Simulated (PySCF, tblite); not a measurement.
# C₂H₁₂O₂Si₄: infrared bands, NMR shifts and electronic excitations in gas and solvents, part 2 of 3

tblite 0.8.0 and PySCF 2.14.0. Atoms count from 0. The steps go on from the part before.

## Step 5: NMR shieldings: PBE0/pcSseg-1

The job: settings as JSON, then the geometry in Å.

```
{"job": {"kind": "nmr", "xc": "PBE0", "basis": "pcSseg-1"}, "charge": 0, "multiplicity": 1}
C      2.066789    -1.871702    -0.860990
C      1.285878    -0.685025    -0.395541
O      1.289073    -0.246130     0.735769
O      0.556915    -0.110224    -1.346768
Si    -0.352012     1.277082    -0.795767
Si     1.116805     2.856502     0.126242
Si    -1.960789     0.513685     0.728896
Si    -2.298554    -1.766944     0.301766
H      2.807725    -1.546879    -1.606754
H      2.572225    -2.343906    -0.011852
H      1.396021    -2.586476    -1.358194
H     -0.980066     1.729157    -2.071613
H      2.494320     2.614033    -0.403419
H      0.693571     4.237650    -0.267797
H      1.116173     2.759031     1.614118
H     -3.245178     1.252851     0.504745
H     -1.517570     0.741723     2.136908
H     -0.999714    -2.499686     0.411838
H     -3.268343    -2.369244     1.267154
H     -2.826292    -1.937603    -1.086904
```

Method: GIAO PBE0/pcSseg-1 NMR shielding, non-relativistic, gas phase.

What it wrote:

```text
coarse grid: 18280 points
cycle   1  E = -1390.8676225987  dE =  4.970e-01  |g| = 9.177e-01  |ddm| = 3.958e+00
cycle   2  E = -1390.5556914237  dE =  3.119e-01  |g| = 1.586e+00  |ddm| = 1.768e+00
cycle   3  E = -1391.0108133730  dE = -4.551e-01  |g| = 2.588e-01  |ddm| = 1.282e+00
cycle   4  E = -1391.0222378968  dE = -1.142e-02  |g| = 8.923e-02  |ddm| = 2.330e-01
cycle   5  E = -1391.0235275907  dE = -1.290e-03  |g| = 2.278e-02  |ddm| = 6.866e-02
cycle   6  E = -1391.0236404805  dE = -1.129e-04  |g| = 3.926e-03  |ddm| = 2.010e-02
cycle   7  E = -1391.0236439709  dE = -3.490e-06  |g| = 6.633e-04  |ddm| = 3.971e-03
final grid: 157000 points
cycle   8  E = -1391.0885333071  dE = -9.645e-06  |g| = 1.222e-02  |ddm| = 2.183e-02
cycle   9  E = -1391.0884887965  dE =  4.451e-05  |g| = 1.992e-02  |ddm| = 1.916e-02
cycle  10  E = -1391.0885583106  dE = -6.951e-05  |g| = 2.141e-03  |ddm| = 1.264e-02
cycle  11  E = -1391.0885591101  dE = -7.995e-07  |g| = 5.409e-04  |ddm| = 1.738e-03
cycle  12  E = -1391.0885591595  dE = -4.939e-08  |g| = 1.069e-04  |ddm| = 4.262e-04
cycle  13  E = -1391.0885591623  dE = -2.738e-09  |g| = 1.861e-05  |ddm| = 1.046e-04
cycle  14  E = -1391.0885591623  dE = -7.094e-11  |g| = 4.224e-06  |ddm| = 1.921e-05
converged SCF energy = -1391.0885591623

GIAO shielding tensors (ppm)
atom      isotropic    diamagn.    paramagn.     s11        s22        s33       span
  0 C      162.152     249.334     -87.182    143.562    150.893    192.001     48.439
  1 C        2.992     255.460    -252.468    -92.012     21.332     79.658    171.670
  2 O     -138.257     407.490    -545.747   -387.616   -253.130    225.976    613.592
  3 O      120.227     405.263    -285.036    -30.707    179.363    212.024    242.732
  4 Si     356.569     881.787    -525.217    268.352    345.399    455.957    187.605
  5 Si     446.671     880.691    -434.020    427.231    448.595    464.187     36.956
  6 Si     456.494     882.977    -426.483    441.359    456.551    471.573     30.215
  7 Si     457.606     881.072    -423.467    452.894    455.725    464.198     11.303
  8 H       29.037      27.425       1.612     25.375     27.501     34.234      8.859
  9 H       29.383      28.277       1.106     25.294     27.733     35.122      9.828
 10 H       29.040      29.222      -0.182     25.345     28.536     33.240      7.895
 11 H       26.073      30.500      -4.427     23.564     24.297     30.357      6.792
 12 H       27.588      29.196      -1.608     23.968     26.354     32.441      8.474
 13 H       27.723      28.668      -0.946     24.521     25.070     33.577      9.056
 14 H       27.352      29.607      -2.255     23.924     26.452     31.679      7.755
 15 H       27.840      30.242      -2.402     24.542     25.266     33.712      9.170
 16 H       27.533      30.966      -3.434     24.027     26.035     32.536      8.509
 17 H       27.980      31.245      -3.265     23.638     28.234     32.068      8.430
 18 H       27.572      28.730      -1.158     24.061     24.826     33.828      9.767
 19 H       27.718      29.733      -2.014     24.538     25.739     32.879      8.341
```

Run time: 94 s. Hardware: 1 thread of Arm Neoverse N1, shared host; peak memory 1 GiB.

Shifts follow as δ = σ(reference) − σ, with reference shieldings (ppm) from runs at the same level and on the same kind of geometry: 1H TMS 31.27, 13C TMS 184.4, 29Si TMS 352.0, 17O H2O 334.6. The references are single molecules in the gas phase, so shifts against H2O, NH3, PH3, H3PO4 or CFCl3 are not on the usual liquid scales and can be off by tens of ppm. Atoms listed in one row are averaged.

```
        atoms                                  environment  σ (ppm)  δ (ppm)  δ scaled to CDCl3
           C1                              carbonyl carbon      3.0    181.4              175.7
           C0                methyl carbon α to a carbonyl    162.2     22.3               21.1
          H11      hydrogen on a silicon bonded to O, 2 Si    26.07     5.19                  –
          H16         hydrogen on a silicon bonded to 2 Si    27.53     3.73                  –
H12, H13, H14           hydrogen on a silicon bonded to Si    27.55     3.71                  –
H17, H18, H19           hydrogen on a silicon bonded to Si    27.76     3.51                  –
          H15         hydrogen on a silicon bonded to 2 Si    27.84     3.43                  –
  H8, H9, H10  hydrogen on a methyl carbon α to a carbonyl    29.15     2.11               2.22
           O2                              carbonyl oxygen   -138.3    472.8                  –
           O3                       oxygen bonded to C, Si    120.2    214.3                  –
          Si4                 silicon bonded to O, 2 Si, H    356.6     -4.6                  –
          Si5                    silicon bonded to Si, 3 H    446.7    -94.7                  –
          Si6                  silicon bonded to 2 Si, 2 H    456.5   -104.5                  –
          Si7                    silicon bonded to Si, 3 H    457.6   -105.6                  –
```

The scaled column applies a straight-line fit of computed shieldings to shifts measured in CDCl3 (root-mean-square error 0.21 ppm for H, 2.0 ppm for C).

The run also stored atomic charges by several schemes (e):

```
atoms  Mulliken    IAO  Hirshfeld  ESP fit
   C0     -0.24  -0.46      -0.12    -0.62
   C1      0.40   0.53       0.22     0.84
   O2     -0.43  -0.47      -0.23    -0.55
   O3     -0.57  -0.56      -0.19    -0.47
  Si4      0.34   0.53       0.23     0.33
  Si5      0.24   0.28       0.20     0.18
  Si6      0.00   0.13       0.14     0.10
  Si7      0.22   0.29       0.21     0.21
```

Mayer bond orders: C0–C1 1.00, C1–O2 1.87, C1–O3 1.12, O3–Si4 0.74, Si4–Si5 0.89, Si4–Si6 0.85, Si6–Si7 0.90.

## Step 6: TDDFT and polarisability: wB97X-D/def2-SVPD

Settings changed since step 5:

```diff
@@ -1,2 +1,2 @@
-{"job": {"kind": "nmr", "xc": "PBE0", "basis": "pcSseg-1"}, "charge": 0, "multiplicity": 1}
+{"job": {"kind": "uv", "xc": "wB97X-D", "basis": "def2-SVPD", "ip": true}, "charge": 0, "multiplicity": 1}
 C      2.066789    -1.871702    -0.860990
```

Level: TDDFT wB97X-D/def2-SVPD, vertical, gas phase, core orbitals frozen in the response.

What it wrote:

```text
coarse grid: 18280 points
cycle   1  E = -1390.9117337497  dE =  4.948e-01  |g| = 9.484e-01  |ddm| = 5.755e+00
cycle   2  E = -1390.8179449323  dE =  9.379e-02  |g| = 1.255e+00  |ddm| = 3.286e+00
cycle   3  E = -1391.0951969659  dE = -2.773e-01  |g| = 1.281e-01  |ddm| = 2.041e+00
cycle   4  E = -1391.0976706837  dE = -2.474e-03  |g| = 7.593e-02  |ddm| = 2.477e-01
cycle   5  E = -1391.0987741220  dE = -1.103e-03  |g| = 1.314e-02  |ddm| = 1.262e-01
cycle   6  E = -1391.0988242387  dE = -5.012e-05  |g| = 3.202e-03  |ddm| = 3.899e-02
cycle   7  E = -1391.0988285473  dE = -4.309e-06  |g| = 7.551e-04  |ddm| = 1.265e-02
final grid: 157000 points
cycle   8  E = -1391.2949340314  dE = -1.000e-04  |g| = 3.563e-03  |ddm| = 1.468e-01
cycle   9  E = -1391.2949372041  dE = -3.173e-06  |g| = 1.905e-03  |ddm| = 2.410e-02
cycle  10  E = -1391.2949379740  dE = -7.699e-07  |g| = 8.044e-04  |ddm| = 5.224e-03
cycle  11  E = -1391.2949381006  dE = -1.266e-07  |g| = 3.297e-04  |ddm| = 2.379e-03
cycle  12  E = -1391.2949381260  dE = -2.540e-08  |g| = 1.067e-04  |ddm| = 5.958e-04
cycle  13  E = -1391.2949381289  dE = -2.947e-09  |g| = 4.504e-05  |ddm| = 2.504e-04
cycle  14  E = -1391.2949381295  dE = -5.762e-10  |g| = 1.326e-05  |ddm| = 7.517e-05
converged SCF energy = -1391.2949381295

Static polarisability (au): isotropic 148.669, principal 125.230 145.362 175.416

Singlet excitations
state   eV       nm        f      main configurations
  1   5.7799    214.5   0.14321   H->L 0.88
  2   5.9155    209.6   0.00259   H-1->L+1 0.61, H-3->L+1 0.10, H-1->L+3 0.09
  3   6.6936    185.2   0.11280   H->L+2 0.42, H->L+3 0.35
  4   6.7632    183.3   0.00640   H-1->L 0.45, H->L+1 0.27, H-3->L 0.15
  5   6.8147    181.9   0.06027   H->L+1 0.59, H-3->L 0.15, H-1->L 0.10
  6   7.0112    176.8   0.09846   H->L+3 0.43, H->L+2 0.37
  7   7.1401    173.6   0.09063   H-2->L 0.60, H-1->L 0.13, H-3->L 0.10
  8   7.2298    171.5   0.10660   H-3->L 0.44, H-1->L 0.19, H-2->L 0.18
  9   7.3415    168.9   0.01657   H->L+4 0.36, H->L+5 0.28
 10   7.6086    163.0   0.00466   H->L+7 0.33, H-2->L+1 0.12, H->L+4 0.10

Triplet excitations (Tamm-Dancoff, eV): 5.1048 5.4640 6.0760 6.1336
Vertical ionisation energy (delta-SCF) = 9.2971 eV
```

Wall time 17 min (1 thread of Arm Neoverse N1, shared host); peak memory 1.3 GiB.

The orbitals next to the gap, with their largest atomic shares:

```
orbital      eV                         atoms
 HOMO−3  -10.72   Si4 19 %, O3 15 %, H11 13 %
 HOMO−2  -10.48   Si6 29 %, Si7 24 %, H15 8 %
 HOMO−1  -10.24     O2 54 %, Si4 10 %, C0 7 %
   HOMO   -9.33  Si4 24 %, Si6 23 %, Si5 16 %
   LUMO    0.74  Si4 28 %, Si6 17 %, Si5 16 %
 LUMO+1    1.45     C1 25 %, O2 20 %, O3 10 %
 LUMO+2    1.62  Si6 21 %, Si5 16 %, Si7 13 %
```

With each of the 10 states as a Gaussian band of 0.4 eV half-width at 1/e, the curve within the window shown has maxima at 214 nm (ε 5,900), 177 nm (ε 15,000) L/(mol cm). Beyond the last state computed it falls off for lack of states. The curve at chosen wavelengths:

nm, ε (L/mol/cm) and a bar:
```
      157        559 
      160       1597 ##
      164       4586 ########
      167       7937 ###############
      170      11434 ######################
      173      14099 ###########################
      177      15383 ##############################
      180      14672 #############################
      183      12921 #########################
      187       9735 ###################
      190       7285 ##############
      193       5240 #########
      196       3890 #######
      200       3329 ######
      203       3690 ######
      206       4426 ########
      209       5214 #########
      213       5867 ###########
      216       5864 ###########
      219       5435 ##########
      223       4402 ########
      226       3484 ######
      229       2598 ####
      232       1835 ###
      236       1068 #
      239        676
```

Ground-state properties from the same run:

```
           property  computed
  dipole moment (D)      1.49
polarisability (Å³)     22.03
 HOMO–LUMO gap (eV)     10.07
      −ε(HOMO) (eV)      9.33
```

## Step 7: Shielding tensors: HF/pcSseg-1

Settings changed since step 6:

```diff
@@ -1,2 +1,2 @@
-{"job": {"kind": "uv", "xc": "wB97X-D", "basis": "def2-SVPD", "ip": true}, "charge": 0, "multiplicity": 1}
+{"job": {"kind": "nmr", "xc": "HF", "basis": "pcSseg-1", "pop": false}, "charge": 0, "multiplicity": 1}
 C      2.066789    -1.871702    -0.860990
```

With the program's defaults for keys left out, this is: GIAO HF/pcSseg-1 NMR shielding, non-relativistic, gas phase.

What it wrote:

```text
final grid: 157000 points
cycle   1  E = -1387.9240961453  dE =  6.390e-01  |g| = 8.765e-01  |ddm| = 3.843e+00
cycle   2  E = -1388.0642417130  dE = -1.401e-01  |g| = 5.825e-01  |ddm| = 9.739e-01
cycle   3  E = -1388.1240298887  dE = -5.979e-02  |g| = 9.023e-02  |ddm| = 3.961e-01
cycle   4  E = -1388.1273159632  dE = -3.286e-03  |g| = 3.961e-02  |ddm| = 1.520e-01
cycle   5  E = -1388.1277209518  dE = -4.050e-04  |g| = 9.764e-03  |ddm| = 4.820e-02
cycle   6  E = -1388.1277677940  dE = -4.684e-05  |g| = 3.985e-03  |ddm| = 1.741e-02
cycle   7  E = -1388.1277776748  dE = -9.881e-06  |g| = 1.405e-03  |ddm| = 9.083e-03
cycle   8  E = -1388.1277791211  dE = -1.446e-06  |g| = 4.707e-04  |ddm| = 3.266e-03
cycle   9  E = -1388.1277792864  dE = -1.653e-07  |g| = 1.315e-04  |ddm| = 1.082e-03
cycle  10  E = -1388.1277792991  dE = -1.278e-08  |g| = 2.924e-05  |ddm| = 3.528e-04
cycle  11  E = -1388.1277792998  dE = -6.121e-10  |g| = 6.739e-06  |ddm| = 8.972e-05
converged SCF energy = -1388.1277792998

GIAO shielding tensors (ppm)
atom      isotropic    diamagn.    paramagn.     s11        s22        s33       span
  0 C      168.203     246.464     -78.261    149.973    158.555    196.080     46.108
  1 C        4.645     251.665    -247.020   -104.562     23.353     95.143    199.705
  2 O     -104.920     407.825    -512.746   -359.221   -230.573    275.033    634.253
  3 O      163.936     407.032    -243.096      2.942    227.053    261.813    258.871
  4 Si     396.467     878.504    -482.038    313.143    395.490    480.767    167.624
  5 Si     477.031     877.264    -400.233    460.410    481.219    489.465     29.055
  6 Si     485.907     879.719    -393.811    472.455    488.534    496.733     24.277
  7 Si     485.216     877.727    -392.511    480.591    484.133    490.923     10.332
  8 H       29.439      27.469       1.970     25.590     27.659     35.068      9.478
  9 H       29.664      28.140       1.523     25.216     27.952     35.823     10.606
 10 H       29.479      29.001       0.478     25.649     28.693     34.096      8.446
 11 H       26.965      30.924      -3.959     24.185     25.105     31.605      7.420
 12 H       28.260      29.605      -1.345     24.594     27.031     33.154      8.560
 13 H       28.387      29.132      -0.745     25.155     25.681     34.326      9.171
 14 H       27.951      29.848      -1.897     24.444     27.022     32.388      7.944
 15 H       28.618      30.699      -2.081     25.335     25.882     34.637      9.302
 16 H       28.246      31.199      -2.952     24.680     26.677     33.383      8.703
 17 H       28.668      31.513      -2.844     24.259     28.921     32.824      8.565
 18 H       28.181      29.219      -1.038     24.639     25.400     34.505      9.866
 19 H       28.323      30.076      -1.753     25.101     26.344     33.525      8.424
```

It took 49 s on 1 thread of Arm Neoverse N1, shared host; peak memory 1.1 GiB.

This run: δ C1 186.2, C0 22.6, O2 438.2, O3 169.4, H11 4.72, H12 3.49 ppm (means over like atoms).

(Part 2 of 3 ends here.)
